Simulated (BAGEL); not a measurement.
# CH2O2Se (SMILES O=C(O)[SeH]) at HF/6-31G(d) (density fitting with qzvpp-jkfit, spherical functions)

Aim: the electronic atomisation energy of CH2O2Se at HF/6-31G* (density fitting with qzvpp-jkfit, spherical functions), from 5 runs. 

The calculation is run with BAGEL 1.2.2.

25 further runs of the same task are left out: 5 that didn't finish, 20 set aside as unsound or not needed.

## Step 1: The molecule

CH2O2Se has 6 atoms, charge 0, and is taken as a singlet. As SMILES, `O=C(O)[SeH]`. The coordinates come from a PBE0-D4/def2-TZVP relaxation. This is one conformer, not always the lowest.

Bond lengths: O1–C2 1.192 Å, C2–O3 1.339 Å, C2–Se4 1.921 Å, O3–H5 0.969 Å, Se4–H6 1.466 Å. Angles: O1–C2–O3 125.1°, O1–C2–Se4 126.5°, O3–C2–Se4 108.4°, C2–O3–H5 106.8°, C2–Se4–H6 91.4°.

## Step 2: A single-point energy at HF/6-31G(d) (density fitting with qzvpp-jkfit, spherical functions)

input.json reads:

```json
{ "bagel": [

{
  "title": "molecule",
  "basis": "6-31gs.json",
  "df_basis": "qzvpp-jkfit",
  "angstrom": "true",
  "geometry": [
    { "atom": "O", "xyz": [      -0.276900,      -0.663300,       1.138200 ] },
    { "atom": "C", "xyz": [       0.111000,      -0.154100,       0.132900 ] },
    { "atom": "O", "xyz": [       1.322400,      -0.339300,      -0.405500 ] },
    { "atom": "Se", "xyz": [      -0.872700,       1.058700,      -0.986600 ] },
    { "atom": "H", "xyz": [       1.797000,      -0.952500,       0.175600 ] },
    { "atom": "H", "xyz": [      -2.038700,       0.986400,      -0.100800 ] }
  ]
},

{ "title": "hf" },

{ "title": "print", "file": "orbitals.molden", "orbitals": "true" }

]}
```

The basis set 6-31G* is read from a file made from the Basis Set Exchange's data (not shown).

On the command line:

```
BAGEL_NUM_THREADS=1 BAGEL input.json > input.out
```

What it wrote:

```text
* using 1 threads per process

  ===============================================================
  ===============================================================

  *** Geometry ***

  { "atom" : "O", "xyz" : [     -0.523265,     -1.253455,      2.150886 ] },
  { "atom" : "C", "xyz" : [      0.209760,     -0.291207,      0.251145 ] },
  { "atom" : "O", "xyz" : [      2.498974,     -0.641184,     -0.766284 ] },
  { "atom" : "Se", "xyz" : [     -1.649164,      2.000653,     -1.864404 ] },
  { "atom" : "H", "xyz" : [      3.395838,     -1.799964,      0.331836 ] },
  { "atom" : "H", "xyz" : [     -3.852585,      1.864026,     -0.190484 ] },

  Number of auxiliary basis functions:      531

  Since a DF basis is specified, we compute 2- and 3-index integrals:
    o Being stored without compression. Storage requirement is 0.026 GB

  Number of basis functions:       78
  Number of electrons      :       58

    * METHOD: MOLECULE                             0.51

  *** RHF ***

  === Nuclear Repulsion ===
   246.3636311505

      * DIIS with orbital gradients will be used.

  === RHF iteration (6-31gs.json) ===
      0      -2588.07849093          0.02159111           0.13
      1      -2588.20740366          0.01534772           0.13
      2      -2588.29168837          0.00186072           0.13
[... 13 lines of this table left out ...]
     16      -2588.29447331          0.00000000           0.13
    * SCF iteration converged.

    * Permanent dipole moment:
           (   -0.240593,    -0.014749,     0.182384) a.u.

    * METHOD: HF                                   2.55

    * METHOD: PRINT                                0.02

  ===============================================================
```

Wall time 3.3 s (1 thread of Arm Neoverse N1, shared host); peak memory 0.13 GiB.

## Step 3: The C atom, same level

input.json reads:

```json
{ "bagel" : [

{
  "title" : "molecule",
  "basis" : "6-31gs.json",
  "df_basis" : "qzvpp-jkfit",
  "angstrom" : true,
  "geometry" : [
    { "atom" : "C", "xyz" : [       0.000000,       0.000000,       0.000000 ] }
  ]
},

{
  "title" : "uhf",
  "nopen" : 2
},

{
  "title" : "print",
  "file" : "orbitals.molden",
  "orbitals" : true
}

]}
```

The basis set 6-31G* is read from a file made from the Basis Set Exchange's data (not shown).

Run the same way, it converges to -37.68057 Eh (log not shown).

## Step 4: The H atom, same level

job.json reads:

```json
{ "bagel": [

{
  "title": "molecule",
  "basis": "6-31gs.json",
  "df_basis": "qzvpp-jkfit",
  "angstrom": "true",
  "geometry": [
    { "atom": "H", "xyz": [    0.000000,    0.000000,    0.000000 ] }
  ]
},
{
  "title": "uhf",
  "nopen": 1
},
{
  "title": "print",
  "file": "orbitals.molden",
  "orbitals": "true"
}

]}
```

The basis set 6-31G* is read from a file made from the Basis Set Exchange's data (not shown).

Run the same way, it converges to -0.49823 Eh (log not shown).

## Step 5: The O atom at the same level

job.json reads:

```json
{ "bagel": [

{
  "title": "molecule",
  "basis": "6-31gs.json",
  "df_basis": "qzvpp-jkfit",
  "angstrom": true,
  "geometry": [
    { "atom": "O", "xyz": [    0.000000,    0.000000,    0.000000 ] }
  ]
},
{
  "title": "uhf",
  "charge": 0,
  "nopen": 2
},
{
  "title": "print",
  "file": "orbitals.molden",
  "orbitals": true
}

]}
```

The basis set 6-31G* is read from a file made from the Basis Set Exchange's data (not shown).

Run the same way, it converges to -74.78316 Eh (log not shown).

## Step 6: The Se atom at the same level

input.json reads:

```json
{ "bagel" : [

{
  "title" : "molecule",
  "basis" : "6-31gs.json",
  "df_basis" : "qzvpp-jkfit",
  "angstrom" : true,
  "geometry" : [
    { "atom" : "Se", "xyz" : [    0.000000,    0.000000,    0.000000 ] }
  ]
},
{ "title" : "uhf", "nopen" : 2 },
{ "title" : "print", "file" : "orbitals.molden", "orbitals" : true }

]}
```

The basis set 6-31G* is read from a file made from the Basis Set Exchange's data (not shown).

On the command line:

```
BAGEL_NUM_THREADS=1 BAGEL input.json > input.out
```

What it wrote:

```text
* using 1 threads per process

  ===============================================================
  ===============================================================

  *** Geometry ***

  { "atom" : "Se", "xyz" : [      0.000000,      0.000000,      0.000000 ] },

  Number of auxiliary basis functions:      266

  Since a DF basis is specified, we compute 2- and 3-index integrals:
    o Being stored without compression. Storage requirement is 0.002 GB

  Number of basis functions:       32
  Number of electrons      :       34

    * METHOD: MOLECULE                             0.09

  *** Open-shell HF ***

  === Nuclear Repulsion ===
     0.0000000000

      * DIIS with orbital gradients will be used.

  === UHF iteration (6-31gs.json) ===
      0      -2399.51309400          0.01860757           0.02
      1      -2399.52199585          0.00792261           0.02
      2      -2399.52310924          0.00388402           0.02
      3      -2399.52329717          0.00022906           0.02
      4      -2399.52333581          0.00003920           0.02
      5      -2399.52333694          0.00000468           0.02
      6      -2399.52333698          0.00000042           0.02
      7      -2399.52333698          0.00000011           0.02
      8      -2399.52333698          0.00000004           0.02
      9      -2399.52333698          0.00000001           0.02
     10      -2399.52333698          0.00000000           0.02
    * SCF iteration converged.

    * S^2 (UHF) is 2.0066

    * Permanent dipole moment:
           (    0.000000,     0.000000,     0.000000) a.u.

    * METHOD: UHF                                  0.35

    * METHOD: PRINT                                0.00

  ===============================================================
```

Run time: 0.58 s. Hardware: 1 thread of Arm Neoverse N1, shared host.

## Step 7: Results

At HF/6-31G* (density fitting with qzvpp-jkfit, spherical functions):

```
                     quantity           value
       molecule: total energy  -2588.29447 Eh
      molecule: dipole moment          0.77 D
        molecule: HOMO energy       -10.17 eV
        molecule: LUMO energy         3.34 eV
      molecule: HOMO–LUMO gap        13.51 eV
         C atom: total energy    -37.68057 Eh
        C atom: dipole moment          0.00 D
                 C atom: ⟨S²⟩           2.005
         H atom: total energy     -0.49823 Eh
        H atom: dipole moment          0.00 D
                 H atom: ⟨S²⟩           0.750
         O atom: total energy    -74.78316 Eh
        O atom: dipole moment          0.00 D
                 O atom: ⟨S²⟩           2.006
        Se atom: total energy  -2399.52334 Eh
       Se atom: dipole moment          0.00 D
                Se atom: ⟨S²⟩           2.007
electronic atomisation energy       14.361 eV
```

**Reading.** Taking the molecule apart into free atoms costs 14.36 eV (1386 kJ/mol), before zero-point energy and without spin-orbit coupling. Hartree–Fock lacks the correlation of the bonding pairs, which as a rule makes this value much too low; in minimal bases other errors can mask that.
